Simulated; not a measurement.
# BClFH3O: reaction (ligand exchange), part 4 of 4

Wanted: the energy profile along the reaction (ligand exchange), from relaxed end points and a band of images. Meant to form: B1–H6, H7–Cl2; to break: B1–Cl2, H7–H6. The start is a guess near the saddle point, from which both ends are pulled out.

RKS PBE/6-31G*. The steps go on from the part before.

## 14. The log goes on: dynamics from the highest image of the converged band

The log, continued (excerpt; [...] marks lines left out):

```text
md step    99: t =    49.50 fs  T =  1055.8 K  F+E_penalty+E_count = -18001.98289567 eV  E_kin = 0.682336 eV  conserved = -18001.30055980 eV  (27 SCF iters)
[...]
md step   124: t =    62.00 fs  T =  1498.0 K  F+E_penalty+E_count = -18002.26856076 eV  E_kin = 0.968150 eV  conserved = -18001.30041075 eV  (27 SCF iters)
[...]
Atom 3 at     1.094326    -0.743027    -0.228566 Å, force     0.070039     0.320585     0.004416 eV/Å
Atom 4 at    -1.080852    -0.104743    -0.647542 Å, force     0.615133     0.560471    -1.116616 eV/Å
Atom 5 at    -0.011368     1.414376    -2.038916 Å, force    -0.267947    -0.760649     0.252490 eV/Å
Atom 6 at     0.194508    -0.168791     4.094324 Å, force     0.024903    -0.021545    -0.062714 eV/Å
Dipole moment:     0.100699    -0.197887     0.411571 e Å
```

Run time: 4.4 min. Hardware: 1 thread of Arm Neoverse V2, shared host; peak memory 0.11 GiB.

## 15. What the atoms did

The trajectory, every 8 steps (energies from step 0):

| time (fs) | T (K) | potential energy change (meV/atom) | total energy change (meV/atom) | B1–H6 (Å) | H7–Cl2 (Å) |
| --- | --- | --- | --- | --- | --- |
| 0.0 | 300 | 0.0 | 0.00 | 1.34 | 1.65 |
| 4.0 | 224 | 7.0 | 0.02 | 1.34 | 1.63 |
| 8.0 | 138 | 15.0 | 0.03 | 1.34 | 1.60 |
| 12.0 | 142 | 14.6 | 0.03 | 1.33 | 1.56 |
| 16.0 | 133 | 15.5 | 0.04 | 1.31 | 1.54 |
| 20.0 | 115 | 17.1 | 0.04 | 1.30 | 1.54 |
| 24.0 | 98 | 18.6 | 0.04 | 1.31 | 1.56 |
| 28.0 | 95 | 19.0 | 0.03 | 1.32 | 1.56 |
| 32.0 | 109 | 17.7 | 0.03 | 1.32 | 1.53 |
| 36.0 | 158 | 13.2 | 0.03 | 1.29 | 1.46 |
| 40.0 | 313 | -1.2 | 0.02 | 1.24 | 1.36 |
| 44.0 | 620 | -29.6 | 0.03 | 1.22 | 1.31 |
| 48.0 | 962 | -61.1 | 0.01 | 1.24 | 1.33 |
| 52.0 | 1228 | -85.7 | 0.02 | 1.22 | 1.32 |
| 56.0 | 1470 | -108.0 | 0.03 | 1.18 | 1.28 |
| 60.0 | 1533 | -113.8 | 0.00 | 1.22 | 1.32 |
| 64.0 | 1520 | -112.7 | 0.01 | 1.23 | 1.31 |
| 68.0 | 1606 | -120.5 | 0.03 | 1.19 | 1.28 |
| 72.0 | 1728 | -131.9 | -0.01 | 1.21 | 1.32 |
| 76.0 | 1737 | -132.7 | 0.01 | 1.24 | 1.31 |
| 80.0 | 1728 | -131.8 | 0.02 | 1.19 | 1.28 |
| 84.0 | 1680 | -127.4 | 0.03 | 1.19 | 1.33 |
| 88.0 | 1662 | -125.7 | 0.02 | 1.23 | 1.30 |
| 92.0 | 1669 | -126.4 | 0.01 | 1.19 | 1.28 |
| 96.0 | 1671 | -126.6 | 0.02 | 1.18 | 1.33 |
| 100.0 | 1756 | -134.4 | 0.01 | 1.23 | 1.30 |

time (fs), T (K) and a bar:
```
      0.0        300 ####
      4.5        208 ##
      8.5        138 #
     13.0        148 #
     17.5        134 #
     21.5        114 
     26.0         97 
     30.5        102 
     35.0        136 #
     39.0        256 ###
     43.5        569 #########
     48.0        962 ################
     52.0       1228 ####################
     56.5       1491 #########################
     61.0       1508 ##########################
     65.0       1534 ##########################
     69.5       1661 ############################
     74.0       1719 #############################
     78.5       1739 ##############################
     82.5       1701 #############################
     87.0       1668 ############################
     91.5       1670 ############################
     95.5       1669 ############################
    100.0       1756 ##############################
```

The last frame stands with the bonds of end B.

## 16. A trajectory let go at the top

It starts at the highest inner image of the first converged band: 200 steps of 0.5 fs at constant energy, with velocities drawn for 100 K.

Contents of input.yaml:

```yaml
crystal:
  periodic: [false, false, false]
  atoms:
    - { symbol: B, position_ang: [0.065154, 0.255454, 0.033326] }
    - { symbol: Cl, position_ang: [0.076762, -0.148538, 2.183987] }
    - { symbol: O, position_ang: [1.279996, -0.016595, -0.53143] }
    - { symbol: H, position_ang: [1.298999, -0.922143, -0.898144] }
    - { symbol: F, position_ang: [-1.128184, -0.172609, -0.407122] }
    - { symbol: H, position_ang: [0.05169, 1.571852, 0.273506] }
    - { symbol: H, position_ang: [0.080781, 1.150879, 1.167275] }
basis:
  gaussian: { orbitals: "6-31G*" }
hamiltonian:
  xc: pbe
md:
  timestep: 0.5
  n_steps: 200
  ensemble: nve
  temperature: 100.0
  initial_velocities: maxwell_boltzmann
  seed: 10414
```

On the command line:

```bash
> dft run input.yaml --threads 1 --pin off --max-ram 2048MiB --backend cpu --events-out ev --progress --plain --runs-dir out
```

Output (excerpt; [...] marks lines left out):

```text
Warning: RAYON_NUM_THREADS=1 ignored (pool sized by the plan → 1); use --threads N
[...]
[... 1 set-up line as earlier in the session ...]
[...]
771 factors; their error is unknown
[...]
mean field -18001.49457347 eV, -661.5427237237 hartree, gradient 7.0e-5 eV, S^2 0.000000; 0 other end points of the search recorded, 0 dependent functions left out
[...]
reference -18001.49459525 eV, -661.5427245243 hartree; 21, 21 occupied and 49, 49 virtual orbitals, 771 factors
[...]
md step    96: t =    48.00 fs  T =  2313.8 K  F+E_penalty+E_count = -18002.92574659 eV  E_kin = 1.495435 eV  conserved = -18001.43031183 eV  (29 SCF iters)
md step    97: t =    48.50 fs  T =  2286.6 K  F+E_penalty+E_count = -18002.90820428 eV  E_kin = 1.477841 eV  conserved = -18001.43036332 eV  (29 SCF iters)
md step    98: t =    49.00 fs  T =  2252.5 K  F+E_penalty+E_count = -18002.88612310 eV  E_kin = 1.455764 eV  conserved = -18001.43035874 eV  (29 SCF iters)
```

## 17. The output, continued: dynamics from the highest image of the converged band

The log, continued (excerpt; [...] marks lines left out):

```text
md step    99: t =    49.50 fs  T =  2211.6 K  F+E_penalty+E_count = -18002.85965716 eV  E_kin = 1.429361 eV  conserved = -18001.43029593 eV  (29 SCF iters)
[...]
md step   124: t =    62.00 fs  T =  1917.6 K  F+E_penalty+E_count = -18002.66925211 eV  E_kin = 1.239320 eV  conserved = -18001.42993238 eV  (28 SCF iters)
[...]
Atom 3 at     0.799801    -0.621040    -1.077365 Å, force     0.837525     0.665190    -0.516605 eV/Å
Atom 4 at    -1.033567    -0.229772    -0.338843 Å, force    -0.855342    -0.021164     0.632371 eV/Å
Atom 5 at    -0.283582     6.968591    -1.147891 Å, force    -0.027373    -0.064591     0.355178 eV/Å
Atom 6 at    -0.227502     7.100623    -1.874344 Å, force     0.027359     0.064606    -0.355186 eV/Å
Dipole moment:    -0.018123    -0.132182    -0.210630 e Å
```

Run time: 4.4 min. Hardware: 1 thread of Arm Neoverse V2, shared host; peak memory 0.11 GiB.

## 18. The trajectory

One step in 11; energies are changes from step 0:

| time (fs) | T (K) | potential energy change (meV/atom) | total energy change (meV/atom) | B1–H6 (Å) | H7–Cl2 (Å) |
| --- | --- | --- | --- | --- | --- |
| 0.0 | 100 | 0.0 | 0.00 | 1.34 | 1.65 |
| 5.5 | 41 | 5.5 | 0.02 | 1.35 | 1.64 |
| 11.0 | 75 | 2.3 | 0.01 | 1.34 | 1.69 |
| 16.5 | 89 | 1.0 | 0.03 | 1.40 | 1.77 |
| 22.0 | 284 | -17.0 | 0.02 | 1.51 | 1.92 |
| 27.5 | 749 | -59.9 | 0.03 | 1.69 | 2.15 |
| 33.0 | 1519 | -131.1 | -0.01 | 1.98 | 2.50 |
| 38.5 | 2207 | -194.5 | -0.04 | 2.40 | 2.93 |
| 44.0 | 2386 | -211.0 | -0.02 | 2.87 | 3.41 |
| 49.5 | 2212 | -195.0 | -0.05 | 3.30 | 3.94 |
| 55.0 | 1828 | -159.5 | 0.03 | 3.71 | 4.48 |
| 60.5 | 1931 | -169.1 | -0.03 | 4.10 | 5.02 |
| 66.0 | 1882 | -164.5 | 0.01 | 4.45 | 5.57 |
| 71.5 | 1891 | -165.4 | -0.02 | 4.78 | 6.09 |
| 77.0 | 1769 | -154.0 | 0.02 | 5.11 | 6.60 |
| 82.5 | 1833 | -160.0 | 0.00 | 5.49 | 7.09 |
| 88.0 | 2123 | -186.8 | -0.01 | 5.96 | 7.53 |
| 93.5 | 2443 | -216.4 | -0.05 | 6.53 | 7.93 |
| 99.0 | 2127 | -187.2 | -0.05 | 7.16 | 8.32 |
| 100.0 | 1967 | -172.4 | -0.01 | 7.28 | 8.39 |

time (fs), T (K) and a bar:
```
      0.0        100 #
      4.5         47 
      8.5         57 
     13.0         81 
     17.5        104 #
     21.5        256 ###
     26.0        597 #######
     30.5       1137 ##############
     35.0       1813 ######################
     39.0       2242 ###########################
     43.5       2381 #############################
     48.0       2314 ############################
     52.0       1975 ########################
     56.5       1855 ######################
     61.0       1929 #######################
     65.0       1888 #######################
     69.5       1897 #######################
     74.0       1839 ######################
     78.5       1752 #####################
     82.5       1833 ######################
     87.0       2070 #########################
     91.5       2339 #############################
     95.5       2458 ##############################
    100.0       1967 ########################
```

The last frame stands with the bonds of end A.

## 19. What came out

The summary covers parts 1 to 4.

```
                                quantity                                         value
                                   end A                       7 moves, 0.194 eV lower
                                   end B                      22 moves, 0.281 eV lower
            first band: barrier forwards                                      1.830 eV
           first band: barrier backwards                                      1.282 eV
first band: second end relative to first                                     +0.547 eV
               first band: highest image                         3 of 0 to 6, climbing
             first band: band iterations                                            26
                      pieces at the ends                     BClFHO + H2 → BFH2O + ClH
              imaginary modes at the top                                     825i cm⁻¹
                             second band  not converged, 10 iterations, 5 inner images
             time, first and second band                              2.8 min and 67 s
       trajectory at 300 K, after 100 fs            with the bonds of end B, at 1756 K
       trajectory at 100 K, after 100 fs            with the bonds of end A, at 1967 K
```

What this shows: In the first band: the top lies 1.83 eV above the first end, or 71 kT at room temperature, which at an assumed attempt frequency of 10^13 s⁻¹ means a rate near 10^-18 s⁻¹. Going back costs 1.28 eV, since the second end is 0.55 eV above the first. By distance, end A alone has B1–Cl2, H6–H7 and end B alone has B1–H6, Cl2–H7. One imaginary mode, as a first-order saddle point has. As for the second band: the cap on iterations is too low for the band to settle. Zero-point energy and entropy are left out. Semilocal functionals tend to give barriers that are too low.
